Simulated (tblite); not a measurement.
**GaSiH4ClO2 (SMILES [OH][Ga]([Cl])[O][SiH3]): GFN2-xTB**

What is the vertical ionisation energy of GaSiH4ClO2 at GFN2-xTB? 

The calculation is run with tblite 0.8.0.

32 further runs of the same task are left out: 32 set aside as unsound or not needed.

**1. The molecule**

GaSiH4ClO2: 9 atoms, total charge 0, spin state singlet. SMILES: `[OH][Ga]([Cl])[O][SiH3]`. The shape comes from GFN2-xTB, which is rough for such elements, and wasn't checked as a minimum. This is one conformer, not always the lowest.

Bond lengths: O1–Ga2 1.742 Å, Ga2–Cl3 2.061 Å, Ga2–O4 1.743 Å, O4–Si5 1.632 Å, O1–H6 0.958 Å, Si5–H7 1.468 Å, Si5–H8 1.462 Å, Si5–H9 1.465 Å. Some angles: O1–Ga2–Cl3 123.3°, O1–Ga2–O4 119.0°, Cl3–Ga2–O4 117.6°, Ga2–O4–Si5 163.2°, Ga2–O1–H6 120.2°, O4–Si5–H7 108.1°, O4–Si5–H8 104.1°, O4–Si5–H9 107.0°, H7–Si5–H8 112.7°, H7–Si5–H9 111.1°.

**2. Energy and gradient at GFN2-xTB**

File geom.xyz:

```xyz
9

O      2.148290     1.446590     0.400920
Ga     1.570740    -0.196690     0.369630
Cl     2.766600    -1.825350     0.773660
O     -0.098340    -0.499470    -0.029770
Si    -1.683000    -0.306830    -0.367040
H      1.550840     2.170780     0.211540
H     -1.810270     0.763460    -1.363000
H     -2.098690    -1.610030    -0.883280
H     -2.346160     0.057550     0.887350
```

File script.py:

```python
# GFN2-xTB energy and gradient
import json
import numpy as np
from tblite.interface import Calculator
from tblite.interface import symbols_to_numbers

symbols = list(map(str, np.loadtxt("geom.xyz", skiprows=2, usecols=0, dtype=str, ndmin=1)))
numbers = np.array(symbols_to_numbers(symbols))
positions = np.loadtxt("geom.xyz", skiprows=2, usecols=(1, 2, 3), ndmin=2) / 0.529177210903

xtb = Calculator("GFN2-xTB", numbers, positions, charge=0, uhf=0)
xtb.set("verbosity", 0)
xtb.set("accuracy", 0.1)
xtb.add("spin-polarization", 1.0)
res = xtb.singlepoint()

print(f"Energy: {res.get('energy'):.8f} Eh")
eps = np.atleast_2d(res.get("orbital-energies")) * 27.211386
occ = np.atleast_2d(res.get("orbital-occupations"))
filled = occ.sum(axis=0) if eps.shape[0] == 1 else occ[0]
homo = np.nonzero(filled > 0.5)[0].max()
print("  MO   occupation   energy/eV")
for i in range(max(0, homo - 4), min(eps.shape[1], homo + 5)):
    print(f"{i + 1:4d} {filled[i]:10.4f} {eps[0, i]:12.4f}")
mu = res.get("dipole") * 2.541746
print(f"Dipole moment: {np.linalg.norm(mu):.4f} D, components " + " ".join(f"{c:.4f}" for c in mu))
q = res.get("charges")
g = res.get("gradient")
print("atom     charge      dE/dx        dE/dy        dE/dz   (Eh/bohr)")
for i, s in enumerate(symbols):
    print(f"{s:<2}{i + 1:<3} {q[i]:9.4f} {g[i, 0]:12.7f} {g[i, 1]:12.7f} {g[i, 2]:12.7f}")
print(f"gradient norm {np.linalg.norm(g):.6f} Eh/bohr")
out = {k: np.asarray(res.get(k)).tolist() for k in ("energy", "gradient", "charges", "dipole", "orbital-energies", "orbital-occupations")}
out.update(symbols=symbols, positions=(positions * 0.529177210903).tolist())
json.dump(out, open("results.json", "w"))
```

Launch:

```console
python script.py
```

What it wrote:

```text
Energy: -17.83433712 Eh
  MO   occupation   energy/eV
  11     1.0000     -12.8699
  12     1.0000     -12.6904
  13     1.0000     -12.5748
  14     1.0000     -11.5251
  15     1.0000     -11.4876
  16     0.0000      -8.3320
  17     0.0000      -4.8520
  18     0.0000      -4.8046
  19     0.0000      -4.6515
Dipole moment: 1.8896 D, components -1.3913 1.2223 -0.3751
atom     charge      dE/dx        dE/dy        dE/dz   (Eh/bohr)
O 1     -0.4069   -0.0002966    0.0001029   -0.0001229
Ga2      0.1556   -0.0000120    0.0003955   -0.0000583
Cl3      0.0294    0.0000716   -0.0001256    0.0000700
O 4     -0.4254    0.0000814   -0.0003742   -0.0000023
Si5      0.5238    0.0000541    0.0002383    0.0001243
H 6      0.3467    0.0002465   -0.0001705    0.0001141
H 7     -0.0773   -0.0000470    0.0000201   -0.0000043
H 8     -0.0687   -0.0000841   -0.0000520   -0.0000357
H 9     -0.0771   -0.0000139   -0.0000343   -0.0000849
gradient norm 0.000804 Eh/bohr
```

Run time: 0.38 s. Hardware: 1 thread of Intel Xeon at 2.50GHz (Skylake/Cascade Lake), shared host.

**3. The doublet cation, same level**

geom.xyz is that of step 2.

File job.py:

```python
import json
import numpy as np
from tblite.interface import Calculator
from tblite.interface import symbols_to_numbers

symbols = list(map(str, np.loadtxt("geom.xyz", skiprows=2, usecols=0, dtype=str, ndmin=1)))
numbers = np.array(symbols_to_numbers(symbols))
positions = np.loadtxt("geom.xyz", skiprows=2, usecols=(1, 2, 3), ndmin=2) / 0.5291772

calculator = Calculator("GFN2-xTB", numbers, positions, charge=1, uhf=1)
calculator.set("verbosity", 0)
calculator.set("accuracy", 0.1)
calculator.add("spin-polarization", 1.0)
sp = calculator.singlepoint()

print(f"Total energy: {sp.get('energy') * 2625.4996:.8f} kJ/mol")
eps = np.atleast_2d(sp.get("orbital-energies")) * 27.211386
occ = np.atleast_2d(sp.get("orbital-occupations"))
filled = occ.sum(axis=0) if eps.shape[0] == 1 else occ[0]
homo = np.nonzero(filled > 0.5)[0].max()
print(f"HOMO {eps[0, homo]:.4f} eV")
if homo + 1 < eps.shape[1]:
    print(f"LUMO {eps[0, homo + 1]:.4f} eV, gap {eps[0, homo + 1] - eps[0, homo]:.4f} eV")
mu = sp.get("dipole") * 2.541746
print(f"|mu|: {np.linalg.norm(mu):.4f} D, components " + " ".join(f"{c:.4f}" for c in mu))
q = sp.get("charges")
g = sp.get("gradient")
print("atom     charge      dE/dx        dE/dy        dE/dz   (Eh/bohr)")
for i, s in enumerate(symbols):
    print(f"{s:<2}{i + 1:<3} {q[i]:9.4f} {g[i, 0]:12.7f} {g[i, 1]:12.7f} {g[i, 2]:12.7f}")
print(f"gradient norm {np.linalg.norm(g):.6f} Eh/bohr")
out = {k: np.asarray(sp.get(k)).tolist() for k in ("energy", "gradient", "charges", "dipole", "orbital-energies", "orbital-occupations")}
out.update(symbols=symbols, positions=(positions * 0.529177210903).tolist())
json.dump(out, open("results.json", "w"))
```

Launch:

```console
python job.py
```

What it wrote:

```text
Total energy: -45455.49915496 kJ/mol
HOMO -17.0108 eV
LUMO -12.8848 eV, gap 4.1260 eV
|mu|: 4.0415 D, components -3.6852 -1.4380 -0.8280
atom     charge      dE/dx        dE/dy        dE/dz   (Eh/bohr)
O 1     -0.3524    0.0062023    0.0080444    0.0008571
Ga2      0.2411   -0.0240429   -0.0070812   -0.0052495
Cl3      0.2104   -0.0014102    0.0043275   -0.0005881
O 4     -0.3428    0.0380142   -0.0031071    0.0091292
Si5      0.5619   -0.0236185   -0.0002904   -0.0071613
H 6      0.3785   -0.0008427   -0.0061624    0.0002186
H 7      0.0926   -0.0000007   -0.0040746    0.0060817
H 8      0.1221    0.0022112    0.0087984    0.0034072
H 9      0.0886    0.0034873   -0.0004545   -0.0066949
gradient norm 0.056315 Eh/bohr
```

Wall time 0.39 s (1 thread of Intel Xeon at 2.50GHz (Skylake/Cascade Lake), shared host).

**4. Outcome**

Level: GFN2-xTB.

| quantity | value |
| --- | --- |
| singlet GaSiH4ClO2: total energy | -17.83434 Eh |
| singlet GaSiH4ClO2: dipole moment | 1.89 D |
| singlet GaSiH4ClO2: HOMO energy | -11.49 eV |
| singlet GaSiH4ClO2: LUMO energy | -8.33 eV |
| singlet GaSiH4ClO2: HOMO–LUMO gap | 3.16 eV |
| singlet GaSiH4ClO2: largest force on an atom | 0.021 eV/Å |
| doublet cation: total energy | -17.31309 Eh |
| doublet cation: HOMO energy (as the program lists it) | -17.01 eV |
| doublet cation: LUMO energy (as the program lists it) | -12.88 eV |
| doublet cation: largest force on an atom | 2.017 eV/Å |
| vertical ionisation energy (to the doublet cation) | 14.184 eV |

Removing an electron at fixed nuclei costs 14.18 eV (1369 kJ/mol). xTB total energies overstate such differences by several eV unless an empirical shift is taken off; none is applied here. Mulliken charges (doublet cation) run from -0.35 on O1 to +0.56 on Si5.
